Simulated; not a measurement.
# TlF: the cost of one run

Computed with an electronic-structure code (DFT LDA, scalar-relativistic, plane waves, PAW, unless a step's input says otherwise).

## 1. The system as given

It takes space group Fmmm (No. 69, orthorhombic). The conventional cell has a = 5.180 Å, b = 5.495 Å, c = 6.080 Å, α = 90.00°, β = 90.00°, γ = 90.00°. Tl (site symmetry mmm) has 4 F at 2.59 to 2.75 Å in its first shell of neighbours. F (site symmetry mmm) is surrounded by 4 Tl at 2.59 to 2.75 Å.

Structure file:

```cif
data_structure
_symmetry_space_group_name_H-M 'P 1'
_symmetry_Int_Tables_number 1
_cell_length_a 4.0976
_cell_length_b 3.9937
_cell_length_c 3.7758
_cell_angle_alpha 63.586
_cell_angle_beta 60.797
_cell_angle_gamma 55.616
_cell_volume 43.27
loop_
_atom_site_label
_atom_site_type_symbol
_atom_site_fract_x
_atom_site_fract_y
_atom_site_fract_z
_atom_site_occupancy
Tl1 Tl 0.00000 0.00000 0.00000 1
F1 F 0.50000 0.50000 0.50000 1
```

Source of the structure: the Crystallography Open Database.

## 2. Probe: one point at the start

File input.yaml:

```yaml
crystal:
  lattice:
    - [0.0, 2.7475, 3.04]
    - [2.59, 0.0, 3.04]
    - [2.59, 2.7475, 0.0]
  atoms:
    - { symbol: Tl, position: [0.0, 0.0, 0.0] }
    - { symbol: F, position: [0.5, 0.5, 0.5] }
basis:
  ecutwfc: 420
kpoints:
  mp_grid: { grid: [6, 6, 6] }
hamiltonian:
  xc: lda
scf:
  occupations: { method: gaussian, width: 0.1 }
output:
  forces: true
  stress: true
  eigenvalues: true
```

On the command line:

```
$ dft run input.yaml --threads 1 --pin off --max-ram 2560MiB --backend cpu --events-out ev --progress --plain --runs-dir out
```

**Question.** How long does this run take on 1 thread of Arm Neoverse V1, shared host, and how much memory does it need?

About 1.7 s, with a peak of 0.28 GiB.
